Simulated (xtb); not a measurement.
# C3H5ClSe (SMILES C=C(Cl)[Se]C): GFN2-xTB

What is the electronic atomisation energy of C3H5ClSe at GFN2-xTB? 

Program for the calculation: xtb 6.7.1.

6 further runs of the same task are left out: 6 set aside as unsound or not needed.

## Step 1: The system as given

C3H5ClSe: 10 atoms, total charge 0, spin state singlet. As SMILES, `C=C(Cl)[Se]C`. The shape comes from GFN2-xTB, which is rough for such elements, and wasn't checked as a minimum. This is one conformer, not always the lowest.

Bond lengths: C1–C2 1.325 Å, C2–Cl3 1.719 Å, C2–Se4 1.918 Å, Se4–C5 1.951 Å, C1–H6 1.075 Å, C1–H7 1.077 Å, C5–H8 1.087 Å, C5–H9 1.086 Å, C5–H10 1.087 Å. Some angles: C1–C2–Cl3 121.7°, C1–C2–Se4 121.7°, Cl3–C2–Se4 116.5°, C2–Se4–C5 100.7°, C2–C1–H6 122.3°, C2–C1–H7 119.8°, Se4–C5–H8 106.4°, Se4–C5–H9 109.6°, Se4–C5–H10 109.5°, H6–C1–H7 117.9°.

## Step 2: Energy and gradient at GFN2-xTB

geom.xyz reads:

```xyz
10

C     -0.62288000     1.32733000     1.71695000
C     -0.18748000     0.39070000     0.88713000
Cl     1.02522000    -0.73569000     1.35133000
Se    -0.91021000     0.19197000    -0.87827000
C      0.41093000    -0.99851000    -1.68035000
H     -0.24630000     1.42631000     2.71947000
H     -1.38023000     2.02045000     1.39214000
H      0.11423000    -1.13250000    -2.71726000
H      0.40343000    -1.95350000    -1.16299000
H      1.39329000    -0.53656000    -1.62815000
```

Started as:

```console
xtb geom.xyz --grad --gfn 2 --parallel 1 > xtb.out 2> xtb.err
```

Standard output:

```text
* xtb version 6.7.1
[...]
          :  # basis functions                  37          :
[...]
          :  # electrons                        30          :
[...]
          :  Hamiltonian                  GFN2-xTB          :
[...]
          :  net charge                          0          :
          :  unpaired electrons                  0          :
[...]
   *** convergence criteria satisfied after 15 iterations ***
[...]
         ::                     SUMMARY                     ::
         :::::::::::::::::::::::::::::::::::::::::::::::::::::
         :: total energy             -16.654625278549 Eh    ::
         :: gradient norm              0.000885367977 Eh/a0 ::
         :: HOMO-LUMO gap              3.643045991643 eV    ::
         ::.................................................::
         :: SCC energy               -16.812164020819 Eh    ::
         :: -> isotropic ES            0.005130299365 Eh    ::
         :: -> anisotropic ES         -0.000030529955 Eh    ::
         :: -> anisotropic XC          0.007973003821 Eh    ::
         :: -> dispersion             -0.007283111043 Eh    ::
         :: repulsion energy           0.157538742270 Eh    ::
         :: add. restraining           0.000000000000 Eh    ::
         :: total charge              -0.000000000000 e     ::
         :::::::::::::::::::::::::::::::::::::::::::::::::::::
[...]
        15        2.0000           -0.3699746             -10.0675 (HOMO)
        16                         -0.2360951              -6.4245 (LUMO)
[...]
     #   Z          covCN         q      C6AA      α(0)
     1   6 C        2.934    -0.109    30.752     9.095
     2   6 C        2.844     0.107    25.624     8.296
     3  17 Cl       1.050    -0.151   103.881    15.593
     4  34 Se       2.098    -0.135   240.284    27.010
     5   6 C        3.743    -0.068    21.882     6.673
     6   1 H        0.926     0.067     2.114     2.274
     7   1 H        0.926     0.072     2.069     2.249
     8   1 H        0.925     0.070     2.086     2.258
     9   1 H        0.925     0.074     2.038     2.232
    10   1 H        0.925     0.072     2.068     2.249
[...]
     #   Z sym  total        # sym  WBO       # sym  WBO       # sym  WBO
 ---------------------------------------------------------------------------
     1   6 C    3.984 --     2 C    1.851     6 H    0.966     7 H    0.958
                             4 Se   0.120
     2   6 C    3.903 --     1 C    1.851     4 Se   1.036     3 Cl   0.991
     3  17 Cl   1.170 --     2 C    0.991
     4  34 Se   2.392 --     5 C    1.062     2 C    1.036     1 C    0.120
     5   6 C    3.981 --     4 Se   1.062    10 H    0.967     9 H    0.966
                             8 H    0.963
     6   1 H    0.995 --     1 C    0.966
     7   1 H    0.995 --     1 C    0.958
     8   1 H    0.995 --     5 C    0.963
     9   1 H    0.994 --     5 C    0.966
    10   1 H    0.995 --     5 C    0.967
 ---------------------------------------------------------------------------
[...]
molecular dipole:
                 x           y           z       tot (Debye)
 q only:        0.019       0.053      -0.327
   full:        0.359      -0.162      -0.101       1.033
molecular quadrupole (traceless):
[...]
          | TOTAL ENERGY              -16.654625278549 Eh   |
          | GRADIENT NORM               0.000885367977 Eh/α |
          | HOMO-LUMO GAP               3.643045991643 eV   |
           -------------------------------------------------
[...]
```

Standard error:

```text
normal termination of xtb
```

Run time: 0.029 s. Hardware: 1 thread of Intel Xeon Platinum 8488C (Sapphire Rapids), shared host.

## Step 3: The C atom: a single-point energy at GFN2-xTB

input.inp reads:

```
$chrg 0
$spin 2
$end
```

in.coord reads:

```
$coord angs
     0.0000000     0.0000000     0.0000000  C
$end
```

Started as:

```console
xtb --input input.inp --sp --json -- in.coord > in.out
```

Standard output (excerpt; [...] marks lines left out):

```text
* xtb version 6.7.1
[...]
          :  # basis functions                   4          :
[...]
          :  # electrons                         4          :
[...]
          :  Hamiltonian                  GFN2-xTB          :
[...]
          :  net charge                          0          :
          :  unpaired electrons                  2          :
[...]
   *** convergence criteria satisfied after 45 iterations ***
[...]
         ::                     SUMMARY                     ::
         :::::::::::::::::::::::::::::::::::::::::::::::::::::
         :: total energy              -1.793296371365 Eh    ::
         :: gradient norm              0.000000000000 Eh/a0 ::
         :: HOMO-LUMO gap              0.000000000000 eV    ::
         ::.................................................::
         :: SCC energy                -1.793296371365 Eh    ::
         :: -> isotropic ES           -0.025000000000 Eh    ::
         :: -> anisotropic ES          0.000000000000 Eh    ::
         :: -> anisotropic XC          0.000000000000 Eh    ::
         :: -> dispersion              0.000000000000 Eh    ::
         :: repulsion energy           0.000000000000 Eh    ::
         :: add. restraining           0.000000000000 Eh    ::
         :: total charge               0.000000000000 e     ::
         :::::::::::::::::::::::::::::::::::::::::::::::::::::
[...]
         3        0.6667           -0.4732266             -12.8772 (HOMO)
         4        0.6667           -0.4732266             -12.8772 (LUMO)
[...]
molecular dipole:
                 x           y           z       tot (Debye)
 q only:        0.000       0.000       0.000
   full:        0.000       0.000       0.000       0.000
molecular quadrupole (traceless):
[...]
          | TOTAL ENERGY               -1.793296371365 Eh   |
          | GRADIENT NORM               0.000000000000 Eh/α |
          | HOMO-LUMO GAP               0.000000000000 eV   |
           -------------------------------------------------
[...]
```

Standard error:

```text
normal termination of xtb
```

Run time: 0.021 s. Hardware: 1 thread of Intel Xeon Platinum 8488C (Sapphire Rapids), shared host.

## Step 4: The Cl atom: a single-point energy at GFN2-xTB

coord reads:

```
$coord
      0.000000000000      0.000000000000      0.000000000000  cl
$end
```

Started as:

```console
xtb coord --gfn 2 --uhf 1 --scc --parallel 1 > coord.out 2> xtb.err
```

Standard output (excerpt; [...] marks lines left out):

```text
* xtb version 6.7.1
[...]
          :  # basis functions                  10          :
[...]
          :  # electrons                         7          :
[...]
          :  Hamiltonian                  GFN2-xTB          :
[...]
          :  net charge                          0          :
          :  unpaired electrons                  1          :
[...]
   *** convergence criteria satisfied after 3 iterations ***
[...]
         ::                     SUMMARY                     ::
         :::::::::::::::::::::::::::::::::::::::::::::::::::::
         :: total energy              -4.482525134961 Eh    ::
         :: gradient norm              0.000000000000 Eh/a0 ::
         :: HOMO-LUMO gap             12.433420000000 eV    ::
         ::.................................................::
         :: SCC energy                -4.482525134961 Eh    ::
         :: -> isotropic ES            0.000000000000 Eh    ::
         :: -> anisotropic ES          0.000000000000 Eh    ::
         :: -> anisotropic XC          0.000000000000 Eh    ::
         :: -> dispersion              0.000000000000 Eh    ::
         :: repulsion energy           0.000000000000 Eh    ::
         :: add. restraining           0.000000000000 Eh    ::
         :: total charge               0.000000000000 e     ::
         :::::::::::::::::::::::::::::::::::::::::::::::::::::
[...]
         4        1.6667           -0.4657520             -12.6738 (HOMO)
         5                         -0.0088323              -0.2403 (LUMO)
[...]
molecular dipole:
                 x           y           z       tot (Debye)
 q only:        0.000       0.000       0.000
   full:        0.000       0.000       0.000       0.000
molecular quadrupole (traceless):
[...]
          | TOTAL ENERGY               -4.482525134961 Eh   |
          | GRADIENT NORM               0.000000000000 Eh/α |
          | HOMO-LUMO GAP              12.433420000000 eV   |
           -------------------------------------------------
[...]
```

Standard error:

```text
normal termination of xtb
```

It took 0.021 s on 1 thread of Intel Xeon Platinum 8488C (Sapphire Rapids), shared host.

## Step 5: The H atom: the energy at GFN2-xTB

geom.xyz reads:

```xyz
1
start
H      0.00000000     0.00000000     0.00000000
```

Run the same way, it converges to -0.39348 Eh (log not shown).

## Step 6: The Se atom: the energy at GFN2-xTB

coord reads:

```
$coord angs
     0.0000000     0.0000000     0.0000000  Se
$end
```

Started as:

```console
xtb -u 2 --scc --json -- coord > run.log
```

Standard output (excerpt; [...] marks lines left out):

```text
* xtb version 6.7.1
[...]
          :  # basis functions                  10          :
[...]
          :  # electrons                         6          :
[...]
          :  Hamiltonian                  GFN2-xTB          :
[...]
          :  net charge                          0          :
          :  unpaired electrons                  2          :
[...]
   *** convergence criteria satisfied after 3 iterations ***
[...]
         ::                     SUMMARY                     ::
         :::::::::::::::::::::::::::::::::::::::::::::::::::::
         :: total energy              -3.118622050579 Eh    ::
         :: gradient norm              0.000000000000 Eh/a0 ::
         :: HOMO-LUMO gap             10.800163000000 eV    ::
         ::.................................................::
         :: SCC energy                -3.118622050579 Eh    ::
         :: -> isotropic ES            0.000000000000 Eh    ::
         :: -> anisotropic ES          0.000000000000 Eh    ::
         :: -> anisotropic XC          0.000000000000 Eh    ::
         :: -> dispersion              0.000000000000 Eh    ::
         :: repulsion energy           0.000000000000 Eh    ::
         :: add. restraining           0.000000000000 Eh    ::
         :: total charge              -0.000000000000 e     ::
         :::::::::::::::::::::::::::::::::::::::::::::::::::::
[...]
         4        1.3333           -0.4009645             -10.9108 (HOMO)
         5                         -0.0040658              -0.1106 (LUMO)
[...]
molecular dipole:
                 x           y           z       tot (Debye)
 q only:        0.000       0.000       0.000
   full:        0.000       0.000       0.000       0.000
molecular quadrupole (traceless):
[...]
          | TOTAL ENERGY               -3.118622050579 Eh   |
          | GRADIENT NORM               0.000000000000 Eh/α |
          | HOMO-LUMO GAP              10.800163000000 eV   |
           -------------------------------------------------
[...]
```

Standard error:

```text
normal termination of xtb
```

It took 0.025 s on 1 thread of Intel Xeon Platinum 8488C (Sapphire Rapids), shared host.

## Step 7: Summary of results

At GFN2-xTB:

```
                                quantity          value
                  molecule: total energy   -16.65463 Eh
                 molecule: dipole moment         1.03 D
                   molecule: HOMO energy      -10.07 eV
                   molecule: LUMO energy       -6.42 eV
                 molecule: HOMO–LUMO gap        3.64 eV
             molecule: dispersion energy  -19.12 kJ/mol
      molecule: largest force on an atom     0.022 eV/Å
molecule: mean polarisability (D4 model)     77.9 bohr³
                    C atom: total energy    -1.79330 Eh
                   C atom: dipole moment         0.00 D
     C atom: HOMO energy (partly filled)      -12.88 eV
                     C atom: LUMO energy      -12.88 eV
  C atom: mean polarisability (D4 model)     12.3 bohr³
                   Cl atom: total energy    -4.48253 Eh
                  Cl atom: dipole moment         0.00 D
    Cl atom: HOMO energy (partly filled)      -12.67 eV
                    Cl atom: LUMO energy       -0.24 eV
 Cl atom: mean polarisability (D4 model)     14.7 bohr³
                    H atom: total energy    -0.39348 Eh
                   H atom: dipole moment         0.00 D
     H atom: HOMO energy (partly filled)      -10.71 eV
  H atom: mean polarisability (D4 model)      5.0 bohr³
                   Se atom: total energy    -3.11862 Eh
                  Se atom: dipole moment         0.00 D
    Se atom: HOMO energy (partly filled)      -10.91 eV
                    Se atom: LUMO energy       -0.11 eV
           electronic atomisation energy      46.427 eV
```

The method runs without spin polarisation, so open shells lack the exchange term that lowers high spin: such energies come out too high. Taking the molecule apart into free atoms costs 46.43 eV (4480 kJ/mol), before zero-point energy and without spin-orbit coupling. Tight-binding and semi-empirical models aren't fitted to free atoms, so this value can be far from the true one.
